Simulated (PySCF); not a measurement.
**[Ra(NH3)3]2+: other spin states and a change of charge**

Aim: at the relaxed geometry of [Ra(NH3)3]2+, try other spin states and a change of charge. The species was built from a template and needn't be a known compound.

Computed with PySCF 2.14.0. Level: B3LYP, Ra CRENBL with ECP78, N def2-SVP, H def2-SVP; scalar-relativistic core potentials, no spin–orbit coupling.

2 further runs of the same task are left out: 2 for a known fault of the program.

## Step 1: The system as given

13 atoms, charge 2, spin multiplicity 1.

Bond lengths: Ra1–N2 2.944 Å, Ra1–N6 2.944 Å, Ra1–N10 2.944 Å, N2–H3 1.028 Å, N2–H4 1.028 Å, N2–H5 1.028 Å, N6–H7 1.028 Å, N6–H8 1.028 Å, N6–H9 1.028 Å, N10–H11 1.028 Å, N10–H12 1.028 Å, N10–H13 1.028 Å. Angles: N2–Ra1–N6 120.0°, N2–Ra1–N10 120.0°, N6–Ra1–N10 120.0°, Ra1–N2–H3 115.1°, Ra1–N2–H4 115.1°, Ra1–N2–H5 115.1°, H3–N2–H4 103.3°, H3–N2–H5 103.3°, H4–N2–H5 103.3°, Ra1–N6–H7 115.1°, Ra1–N6–H8 115.1°, Ra1–N6–H9 115.1°, H7–N6–H8 103.3°, H7–N6–H9 103.3°, H8–N6–H9 103.3°, Ra1–N10–H11 115.1°, Ra1–N10–H12 115.1°, Ra1–N10–H13 115.1° and more.

Geometry (Å):

```xyz
13
charge 2, multiplicity 1
Ra    0.0000    0.0000    0.0000
N     2.9443   -0.0002    0.0000
H     3.3810   -0.4657    0.8063
H     3.3810   -0.4657   -0.8063
H     3.3800    0.9313    0.0000
N    -1.4720    2.5499    0.0000
H    -1.2872    3.1609    0.8063
H    -1.2872    3.1609   -0.8063
H    -2.4965    2.4615    0.0000
N    -1.4723   -2.5498    0.0000
H    -2.0938   -2.6952    0.8063
H    -2.0938   -2.6952   -0.8063
H    -0.8835   -3.3928    0.0000
```

Formal oxidation states: Ra +2. An earlier session relaxed this geometry at B3LYP, Ra CRENBL with ECP78, N def2-SVP, H def2-SVP (singlet, point group C3h).

Its energy there is -193.242146 Eh.

## Step 2: Multiplicity 3 at the relaxed geometry

run.py (the lines that set the calculation)

```python
mol = gto.M(atom='''
Ra     0.00000     0.00000     0.00000
N      2.94432    -0.00016     0.00000
H      3.38104    -0.46570     0.80629
H      3.38104    -0.46570    -0.80629
H      3.38002     0.93128     0.00000
N     -1.47202     2.54993     0.00000
H     -1.28721     3.16092     0.80629
H     -1.28721     3.16092    -0.80629
H     -2.49652     2.46154     0.00000
N     -1.47229    -2.54977     0.00000
H     -2.09383    -2.69522     0.80629
H     -2.09383    -2.69522    -0.80629
H     -0.88349    -3.39282     0.00000''',
    basis={'Ra': 'CRENBL', 'N': 'def2-SVP', 'H': 'def2-SVP'},
    ecp={'Ra': 'CRENBL'},
    charge=2, spin=2)
mf = dft.UKS(mol, xc='B3LYP')
mf.grids.atom_grid = (50, 194)
mf = mf.density_fit()  # fitting sets: Ra AutoAux, N def2-universal-JKFIT, H def2-universal-JKFIT
mf.conv_tol = 1e-08; mf.max_cycle = 55
mf.kernel(dm0)  # dm0: free metal ions and neutral atoms
```

On the command line:

```bash
$ OMP_NUM_THREADS=2 python run.py
```

Log:

```text
init E= -192.161774813387
cycle= 1 E= -192.806839519165  delta_E= -0.645  |g|= 0.491  |ddm|= 13.1
cycle= 2 E= -192.519299836779  delta_E= 0.288  |g|= 0.781  |ddm|= 22.3
cycle= 3 E= -192.816048016046  delta_E= -0.297  |g|= 0.502  |ddm|= 6.67
cycle= 4 E= -192.874287324838  delta_E= -0.0582  |g|= 0.395  |ddm|= 3.65
cycle= 5 E= -192.976866940435  delta_E= -0.103  |g|= 0.135  |ddm|= 1.02
cycle= 6 E= -192.986401019652  delta_E= -0.00953  |g|= 0.092  |ddm|= 0.94
cycle= 7 E= -192.978183023932  delta_E= 0.00822  |g|= 0.144  |ddm|= 0.385
cycle= 8 E= -192.986463003428  delta_E= -0.00828  |g|= 0.0953  |ddm|= 0.12
cycle= 9 E= -192.988906454421  delta_E= -0.00244  |g|= 0.0734  |ddm|= 0.156
cycle= 10 E= -192.991991593081  delta_E= -0.00309  |g|= 0.0292  |ddm|= 0.105
cycle= 11 E= -192.992479301166  delta_E= -0.000488  |g|= 0.0111  |ddm|= 0.0713
cycle= 12 E= -192.992547951593  delta_E= -6.87e-05  |g|= 0.00421  |ddm|= 0.0298
cycle= 13 E= -192.992558313891  delta_E= -1.04e-05  |g|= 0.00146  |ddm|= 0.0105
cycle= 14 E= -192.992559755424  delta_E= -1.44e-06  |g|= 0.00013  |ddm|= 0.00527
cycle= 15 E= -192.992559768367  delta_E= -1.29e-08  |g|= 3.52e-05  |ddm|= 0.00104
cycle= 16 E= -192.992559765757  delta_E= 2.61e-09  |g|= 7.09e-05  |ddm|= 0.000204
Extra cycle  E= -192.992559417353  delta_E= 3.48e-07  |g|= 0.000708  |ddm|= 0.0014
SCF not converged.
init E= -192.161774813387
cycle= 1 E= -192.654734962503  delta_E= -0.493  |g|=  1.2  |ddm|= 3.41
cycle= 2 E= -192.86847395594  delta_E= -0.214  |g|= 0.147  |ddm|= 5.17
...
cycle= 21 E= -192.992556814634  delta_E= -2.53e-06  |g|= 0.00227  |ddm|= 0.00255
cycle= 22 E= -192.992559025707  delta_E= -2.21e-06  |g|= 0.00154  |ddm|= 0.00149
cycle= 23 E= -192.992559983374  delta_E= -9.58e-07  |g|= 0.00116  |ddm|= 0.0012
cycle= 24 E= -192.99256029873  delta_E= -3.15e-07  |g|= 0.00105  |ddm|= 0.0013
cycle= 25 E= -192.99256058095  delta_E= -2.82e-07  |g|= 0.000886  |ddm|= 0.000857
cycle= 26 E= -192.992560792884  delta_E= -2.12e-07  |g|= 0.000729  |ddm|= 0.000547
cycle= 27 E= -192.992560938901  delta_E= -1.46e-07  |g|= 0.000597  |ddm|= 0.000419
cycle= 28 E= -192.992561033319  delta_E= -9.44e-08  |g|= 0.000494  |ddm|= 0.000331
cycle= 29 E= -192.992561098261  delta_E= -6.49e-08  |g|= 0.000406  |ddm|= 0.000249
cycle= 30 E= -192.992561144367  delta_E= -4.61e-08  |g|= 0.000328  |ddm|= 0.000187
cycle= 31 E= -192.992561175238  delta_E= -3.09e-08  |g|= 0.000263  |ddm|= 0.000147
cycle= 32 E= -192.992561195547  delta_E= -2.03e-08  |g|= 0.00021  |ddm|= 0.000117
cycle= 33 E= -192.99256120679  delta_E= -1.12e-08  |g|= 0.000176  |ddm|= 9.36e-05
cycle= 34 E= -192.992561215425  delta_E= -8.63e-09  |g|= 0.000142  |ddm|= 7.32e-05
cycle= 35 E= -192.992561221328  delta_E= -5.9e-09  |g|= 0.000113  |ddm|= 6.09e-05
cycle= 36 E= -192.992561225404  delta_E= -4.08e-09  |g|= 8.86e-05  |ddm|= 5.12e-05
Extra cycle  E= -192.992560601256  delta_E= 6.24e-07  |g|= 0.00095  |ddm|= 0.0019
SCF not converged.
macro= 0  E= -192.992561231659  delta_E= -6.30403e-07  |g|= 0.000950226  1 KF 4 JK
macro= 1  E= -192.992561231659  delta_E= -2.84217e-13  |g|= 2.60119e-05  1 KF 2 JK
macro X = 2  E=-192.992561231659  |g|= 2.60119e-05  total 3 KF 9 JK
converged SCF energy = -192.992561231659  <S^2> = 2.0053314  2S+1 = 3.0035521
```

It took 43 s on 2 threads of Arm Neoverse V1, shared host.

It gives: E = -192.992561 Eh (+6.792 eV from the relaxed state), HOMO -10.18 eV, LUMO -16.36 eV (over both spins), ⟨S²⟩ = 2.005, Mulliken charge on Ra1 +0.75 e. An empty level of one spin lies below a filled level of the other.

## Step 3: One electron removed, multiplicity 2

Changes to run.py (the lines that set the calculation) since step 2:

```diff
@@ -16,3 +16,3 @@
     ecp={'Ra': 'CRENBL'},
-    charge=2, spin=2)
+    charge=3, spin=1)
 mf = dft.UKS(mol, xc='B3LYP')
@@ -21,2 +21,2 @@
 mf.conv_tol = 1e-08; mf.max_cycle = 55
-mf.kernel(dm0)  # dm0: free metal ions and neutral atoms
+mf.kernel(dm0)  # dm0: the density of the relaxed state
```

On the command line:

```bash
$ OMP_NUM_THREADS=2 python run.py
```

Log:

```text
init E= -193.248414578825
cycle= 1 E= -192.506902688048  delta_E= 0.742  |g|= 0.281  |ddm|= 0.731
  HOMO = -0.734204055721  LUMO = -0.732807687543  gap/eV = 0.03800
cycle= 2 E= -192.215266895912  delta_E= 0.292  |g|= 0.775  |ddm|= 1.53
  HOMO = -0.801572211394  LUMO = -0.784880952969  gap/eV = 0.45419
cycle= 3 E= -192.518350148848  delta_E= -0.303  |g|= 0.251  |ddm|= 1.48
  HOMO = -0.774146840742  LUMO = -0.760066244411  gap/eV = 0.38315
cycle= 4 E= -192.437585701984  delta_E= 0.0808  |g|= 0.382  |ddm|= 1.11
  HOMO = -0.774487126284  LUMO = -0.765254146782  gap/eV = 0.25124
cycle= 5 E= -192.522256360955  delta_E= -0.0847  |g|= 0.218  |ddm|= 1.11
  HOMO = -0.768876814884  LUMO = -0.767075204787  gap/eV = 0.04902
cycle= 6 E= -192.546971728432  delta_E= -0.0247  |g|= 0.113  |ddm|= 0.477
  HOMO = -0.770899279075  LUMO = -0.760129971822  gap/eV = 0.29305
cycle= 7 E= -192.539358767462  delta_E= 0.00761  |g|= 0.165  |ddm|= 0.612
  HOMO = -0.77314851524  LUMO = -0.75598343621  gap/eV = 0.46709
cycle= 8 E= -192.5422929732  delta_E= -0.00293  |g|= 0.155  |ddm|= 0.126
  HOMO = -0.77389466311  LUMO = -0.756131870198  gap/eV = 0.48335
cycle= 9 E= -192.545845477378  delta_E= -0.00355  |g|= 0.139  |ddm|= 0.0438
  HOMO = -0.775620452857  LUMO = -0.756324768839  gap/eV = 0.52506
cycle= 10 E= -192.551705872115  delta_E= -0.00586  |g|= 0.106  |ddm|= 0.105
  HOMO = -0.775606185407  LUMO = -0.75653244795  gap/eV = 0.51902
cycle= 11 E= -192.553155359693  delta_E= -0.00145  |g|= 0.0966  |ddm|= 0.0178
  HOMO = -0.775792377198  LUMO = -0.756871796171  gap/eV = 0.51486
cycle= 12 E= -192.555760740771  delta_E= -0.00261  |g|= 0.0752  |ddm|= 0.0377
  HOMO = -0.776143416707  LUMO = -0.756722702054  gap/eV = 0.52846
cycle= 13 E= -192.558149135914  delta_E= -0.00239  |g|= 0.0474  |ddm|= 0.0471
  HOMO = -0.776619399751  LUMO = -0.756620052173  gap/eV = 0.54421
cycle= 14 E= -192.559508750465  delta_E= -0.00136  |g|= 0.0172  |ddm|= 0.0537
  HOMO = -0.77686293845  LUMO = -0.756631791506  gap/eV = 0.55052
cycle= 15 E= -192.5597128699  delta_E= -0.000204  |g|= 0.00226  |ddm|= 0.0257
  HOMO = -0.776846922131  LUMO = -0.756500803265  gap/eV = 0.55365
cycle= 16 E= -192.559715484671  delta_E= -2.61e-06  |g|= 0.00111  |ddm|= 0.00507
  HOMO = -0.776801452287  LUMO = -0.756524808876  gap/eV = 0.55176
cycle= 17 E= -192.55971630751  delta_E= -8.23e-07  |g|= 0.000161  |ddm|= 0.00274
  HOMO = -0.776802491214  LUMO = -0.756521606603  gap/eV = 0.55187
cycle= 18 E= -192.559716323998  delta_E= -1.65e-08  |g|= 3.31e-05  |ddm|= 0.000305
  HOMO = -0.776804614303  LUMO = -0.756521456865  gap/eV = 0.55193
cycle= 19 E= -192.559716324685  delta_E= -6.87e-10  |g|= 1.66e-05  |ddm|= 0.000108
  HOMO = -0.776802280664  LUMO = -0.756521644457  gap/eV = 0.55186
Extra cycle  E= -192.559716310142  delta_E= 1.45e-08  |g|= 0.000145  |ddm|= 0.000283
converged SCF energy = -192.559716310142  <S^2> = 0.75627314  2S+1 = 2.0062633
```

Run time: 8.3 s. Hardware: 2 threads of Arm Neoverse V1, shared host.

Read off: E = -192.559716 Eh (+18.570 eV from the relaxed state), HOMO -21.14 eV, LUMO -20.59 eV (over both spins), ⟨S²⟩ = 0.756, Mulliken charge on Ra1 +1.64 e. 

## Step 4: One electron added, multiplicity 2

Changes to run.py (the lines that set the calculation) since step 3:

```diff
@@ -16,3 +16,3 @@
     ecp={'Ra': 'CRENBL'},
-    charge=3, spin=1)
+    charge=1, spin=1)
 mf = dft.UKS(mol, xc='B3LYP')
```

On the command line:

```bash
$ OMP_NUM_THREADS=2 python run.py
```

Log:

```text
init E= -193.247788100703
  HOMO = -0.335386457915  LUMO = -0.333736011425  gap/eV = 0.04491
cycle= 1 E= -193.512463423597  delta_E= -0.265  |g|= 0.0879  |ddm|= 11.3
  HOMO = -0.208692667886  LUMO = -0.169110610942  gap/eV = 1.07708
cycle= 2 E= -193.52048348256  delta_E= -0.00802  |g|= 0.0569  |ddm|= 8.61
  HOMO = -0.222759512212  LUMO = -0.181504656062  gap/eV = 1.12260
cycle= 3 E= -193.522489560873  delta_E= -0.00201  |g|= 0.0153  |ddm|= 0.964
  HOMO = -0.224856881624  LUMO = -0.183355093523  gap/eV = 1.12932
cycle= 4 E= -193.522588333416  delta_E= -9.88e-05  |g|= 0.00642  |ddm|= 0.0822
  HOMO = -0.225661581294  LUMO = -0.184134353917  gap/eV = 1.13001
cycle= 5 E= -193.522609220299  delta_E= -2.09e-05  |g|= 0.000556  |ddm|= 0.0424
  HOMO = -0.225706300853  LUMO = -0.184190323453  gap/eV = 1.12971
cycle= 6 E= -193.522609751805  delta_E= -5.32e-07  |g|= 0.000167  |ddm|= 0.0159
  HOMO = -0.225715860136  LUMO = -0.184204362638  gap/eV = 1.12959
cycle= 7 E= -193.522609794515  delta_E= -4.27e-08  |g|= 4.7e-05  |ddm|= 0.00129
  HOMO = -0.225709415724  LUMO = -0.184197860352  gap/eV = 1.12959
cycle= 8 E= -193.522609797631  delta_E= -3.12e-09  |g|= 9.56e-06  |ddm|= 0.000596
  HOMO = -0.225708820553  LUMO = -0.184196700636  gap/eV = 1.12960
Extra cycle  E= -193.522609797736  delta_E= -1.05e-10  |g|= 6.41e-06  |ddm|= 8.88e-05
converged SCF energy = -193.522609797736  <S^2> = 0.75020509  2S+1 = 2.0002051
```

It took 4.5 s on 2 threads of Arm Neoverse V1, shared host.

Result: E = -193.522610 Eh (-7.632 eV from the relaxed state), HOMO -6.14 eV, LUMO -5.01 eV (over both spins), ⟨S²⟩ = 0.750, Mulliken charge on Ra1 +0.61 e. 

## Step 5: Results

| state | energy from the relaxed state (eV) | ⟨S²⟩ | time |
| --- | --- | --- | --- |
| charge +2, singlet, vacuum (relaxed) | 0 | 0.00 |  |
| charge +1, doublet, vacuum | -7.63 | 0.75 | 4.5 s |
| charge +2, triplet, vacuum | 6.79 | 2.01 | 43 s |
| charge +3, doublet, vacuum | 18.57 | 0.76 | 8.3 s |

An electron taken off or put on is at rest in vacuum. 

Adding an electron vertically releases 7.63 eV (doublet). The triplet lies 6.79 eV above at this geometry. The bases are small and lack diffuse functions. Spin–orbit coupling is left out.
